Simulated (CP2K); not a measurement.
**PM6 run of AlAsH3F3 (SMILES [F][Al-]([F])([F])[AsH3+])**

What is the vertical electron affinity of AlAsH3F3 at PM6? 

Program for the calculation: CP2K 2026.2.

3 further runs of the same task are left out: 1 that didn't finish, 2 set aside as unsound or not needed.

## Step 1: Starting point

The species is AlAsH3F3 (8 atoms), meant as a singlet with charge 0. As SMILES, `[F][Al-]([F])([F])[AsH3+]`. The shape comes from GFN2-xTB, which is rough for such elements, and wasn't checked as a minimum.

Bond lengths: F1–Al2 1.647 Å, Al2–F3 1.647 Å, Al2–F4 1.647 Å, Al2–As5 2.532 Å, As5–H6 1.488 Å, As5–H7 1.488 Å, As5–H8 1.487 Å. Some angles: F1–Al2–F3 118.3°, F1–Al2–F4 118.3°, F1–Al2–As5 98.0°, F3–Al2–F4 118.2°, F3–Al2–As5 97.5°, F4–Al2–As5 97.6°, Al2–As5–H6 124.1°, Al2–As5–H7 122.8°, Al2–As5–H8 122.9°, H6–As5–H7 92.7°.

## Step 2: Energy and gradient at PM6

molecule.xyz

```xyz
8

F     -0.047940    -1.694550     1.659040
Al     0.743510    -1.258850     0.282370
F      2.244110    -0.594460     0.421510
F      0.368680    -2.045690    -1.114630
As    -0.524440     0.880800    -0.190390
H     -1.620470     1.407110     0.667360
H     -1.302760     1.098020    -1.440310
H      0.139320     2.207610    -0.284940
```

run.inp

```
&global
  project_name run
  run_type ENERGY_FORCE
  print_level MEDIUM
&end

&force_eval
  method QUICKSTEP
  &dft
    &qs
      method PM6
      eps_default 1.0E-10
      &se
        &coulomb
          cutoff [angstrom] 50
          rc_range [angstrom] 0
        &end
        &exchange
          cutoff [angstrom] 50
          rc_range [angstrom] 0
        &end
      &end
    &end
    &poisson
      periodic NONE
      poisson_solver ANALYTIC
    &end
    &scf
      scf_guess ATOMIC
      eps_scf 1.0E-07
      max_scf 150
      added_mos 8
      &diagonalization
        algorithm STANDARD
      &end
      &mixing
        method DIRECT_P_MIXING
        alpha 0.4
      &end
    &end
    &print
      &moments
        periodic F
        reference COM
        max_moment 1
      &end
      &mo ON
        energies T
        occupation_numbers T
        ndigits 6
        &each
          qs_scf 0
        &end
        add_last NUMERIC
      &end
      &hirshfeld OFF
      &end
    &end
  &end
  # structure
  &subsys
    &cell
      abc 13.9 14.3 13.1
      periodic NONE
    &end
    &topology
      coord_file_name molecule.xyz
      coord_file_format XYZ
      &center_coordinates
      &end
    &end
  &end
  # extra output
  &print
    &forces ON
    &end
  &end
&end
```

Command:

```sh
$ OMP_NUM_THREADS=1 cp2k.psmp -i run.inp > run.out 2>&1
```

What it wrote:

```text
CP2K| version string:                                       CP2K version 2026.2
[...]
 GLOBAL| Method name                                                        CP2K
[...]
 GLOBAL| Run type                                                   ENERGY_FORCE
[...]
                             - Atoms:                                          8
[...]
                             - Spherical basis functions:                     33
[...]
 Number of electrons:                                                         32
[...]
     1 P_Mix/Diag. 0.40E+00    0.0     0.78403631       -55.2531089276 -5.53E+01
[...]
    19 DIIS/Diag.  0.96E-08    0.0     0.00000002       -60.0678309823  1.42E-14
  *** SCF run converged in    19 steps ***
  Core-core repulsion energy [eV]:                           1967.83809409621858
  Core Hamiltonian energy [eV]:                             -2784.26937138598441
  Two-electron integral energy [eV]:                        -1636.19505800216211
  Electronic energy [eV]:                                   -3602.36690038706547
  Total energy [eV]:                                        -1634.52880629084711
  Atomic reference energy [eV]:                              1625.02200259374945
  Heat of formation [kcal/mol]:                              -219.23211875511484
[...]
 SE_DIPOLE| Moment [Debye]          2.82080589      -4.74726810       1.03962846
 SE_DIPOLE| Derivative [a.u.]       0.00000000       0.00000000       0.00000000
 ENERGY| Total FORCE_EVAL ( QS ) energy [hartree]            -60.067830982327067
 FORCES| Atomic forces [hartree/bohr]
 FORCES|   Atom     x               y               z               |f|
 FORCES|      1  2.77192949E-03 -1.84194463E-03 -1.60700488E-03   3.69578379E-03
 FORCES|      2  2.16193053E-02 -3.63418539E-02  8.31139141E-03   4.30952890E-02
 FORCES|      3 -8.50282073E-04 -3.62665294E-03  3.92265210E-04   3.74559249E-03
 FORCES|      4  2.04176522E-03 -1.48526005E-03  2.54364983E-03   3.58398620E-03
 FORCES|      5 -3.73161955E-02  6.21870755E-02 -1.42459754E-02   7.39099359E-02
 FORCES|      6 -3.33594643E-03 -8.34168433E-03  1.23306680E-02   1.52563957E-02
 FORCES|      7 -3.38395624E-05 -1.13329080E-02 -9.85006475E-03   1.50153163E-02
 FORCES|      8  1.51032635E-02  7.83228261E-04  2.12507055E-03   1.52721295E-02
 FORCES| Sum    -1.04083409E-17  1.80411242E-16  8.18789481E-16
 FORCES| Total atomic force                                       8.38494343E-16
[...]
```

Run time: 0.45 s. Hardware: 1 thread of Arm Neoverse N1, shared host; peak memory 0.14 GiB.

## Step 3: The doublet anion, same level

molecule.xyz is that of step 2.

calc.inp

```
&force_eval
    method QUICKSTEP
    &dft
        charge -1
        multiplicity 2
        spin_polarized T
        &qs
            method PM6
            eps_default 1.0E-10
            &se
                &coulomb
                    cutoff [angstrom] 50
                    rc_range [angstrom] 0
                &end coulomb
                &exchange
                    cutoff [angstrom] 50
                    rc_range [angstrom] 0
                &end exchange
            &end se
        &end qs
        &poisson
            periodic NONE
            poisson_solver ANALYTIC
        &end poisson
        &scf
            scf_guess ATOMIC
            eps_scf 1.0E-07
            max_scf 50
            &ot
                minimizer DIIS
                preconditioner FULL_ALL
            &end ot
            &outer_scf
                eps_scf 1.0E-07
                max_scf 8
            &end outer_scf
        &end scf
        &print
            &moments
                periodic F
                reference COM
                max_moment 1
            &end moments
            &mo_cubes
                nlumo 1
                nhomo -1
                write_cube F
            &end mo_cubes
            &hirshfeld OFF
            &end hirshfeld
        &end print
    &end dft
    &subsys
        &cell
            abc 13.9 14.3 13.1
            periodic NONE
        &end cell
        &topology
            coord_file_name molecule.xyz
            coord_file_format XYZ
            &center_coordinates
            &end center_coordinates
        &end topology
    &end subsys
    &print
        &forces ON
        &end forces
    &end print
&end force_eval

&global
    project_name calc
    run_type ENERGY_FORCE
    print_level MEDIUM
&end global
```

Command:

```sh
$ OMP_NUM_THREADS=1 cp2k.psmp -i calc.inp -o calc.out
```

What it wrote:

```text
CP2K| version string:                                       CP2K version 2026.2
[...]
 GLOBAL| Method name                                                        CP2K
[...]
 GLOBAL| Run type                                                   ENERGY_FORCE
[...]
                             - Atoms:                                          8
[...]
                             - Spherical basis functions:                     33
[...]
 Number of electrons:                                                         17
[...]
     1 OT DIIS     0.15E+00    0.0     0.15385939       -55.3077750631 -5.53E+01
[...]
     7 OT DIIS     0.15E+00    0.0     0.00000009       -60.0537469801 -3.46E-11
  *** SCF run converged in     7 steps ***
  Core-core repulsion energy [eV]:                           1967.83809409621858
  Core Hamiltonian energy [eV]:                             -2814.31778947370731
  Two-electron integral energy [eV]:                        -1575.33173144634543
  Electronic energy [eV]:                                   -3601.98365519688014
  Total energy [eV]:                                        -1634.14556110066155
  Atomic reference energy [eV]:                              1625.02200259374945
  Heat of formation [kcal/mol]:                              -210.39427401527638
[...]
 SE_DIPOLE| Moment [Debye]          2.06979403      -3.52883527       0.80632159
 SE_DIPOLE| Derivative [a.u.]       0.00000000       0.00000000       0.00000000
 *** WARNING in qs_scf_post_se.F:140 :: Printing of MO cube files not ***
 *** implemented for Semi-Empirical method.                           ***
 ENERGY| Total FORCE_EVAL ( QS ) energy [hartree]            -60.053746980127613
 FORCES| Atomic forces [hartree/bohr]
 FORCES|   Atom     x               y               z               |f|
 FORCES|      1 -7.85329822E-03 -2.61255669E-02  3.42633211E-02   4.37971998E-02
 FORCES|      2 -6.50008899E-03  1.11107719E-02 -2.16058045E-03   1.30525291E-02
 FORCES|      3  4.35335411E-02 -1.64838570E-03  6.81176495E-03   4.40940644E-02
 FORCES|      4  1.33514781E-03 -3.43926164E-02 -2.79577648E-02   4.43426578E-02
 FORCES|      5 -2.63331377E-02  4.31120195E-02 -9.64267560E-03   5.14301620E-02
 FORCES|      6 -1.67613687E-02 -6.13033053E-04  2.15912910E-02   2.73405036E-02
 FORCES|      7 -8.81276722E-03 -7.58569590E-03 -2.34487518E-02   2.61734905E-02
 FORCES|      8  2.13919719E-02  1.61425066E-02  5.43395558E-04   2.68047059E-02
 FORCES| Sum     2.42861287E-16 -1.00613962E-15  1.58206781E-15
 FORCES| Total atomic force                                       1.89056528E-15
[...]
```

It took 1.6 s on 1 thread of Arm Neoverse N1, shared host; peak memory 0.14 GiB.

## Step 4: What came out

At PM6:

| quantity | value |
| --- | --- |
| singlet AlAsH3F3: total energy | -60.06783 Eh |
| singlet AlAsH3F3: dipole moment | 5.62 D |
| singlet AlAsH3F3: HOMO energy | -11.46 eV |
| singlet AlAsH3F3: LUMO energy | 0.67 eV |
| singlet AlAsH3F3: HOMO–LUMO gap | 12.14 eV |
| singlet AlAsH3F3: heat of formation at this unrelaxed shape | -219.2 kcal/mol |
| singlet AlAsH3F3: largest force on an atom | 3.801 eV/Å |
| doublet anion: total energy | -60.05375 Eh |
| doublet anion: heat of formation at this unrelaxed shape | -210.4 kcal/mol |
| doublet anion: largest force on an atom | 2.645 eV/Å |
| vertical electron affinity (to the doublet anion) | -0.383 eV |

The anion lies 0.38 eV (8.8 kcal/mol) above the neutral: the electron isn't bound at this level. The largest force (singlet AlAsH3F3) is 3.80 eV/Å: the shape isn't a stationary point for this species at this level.
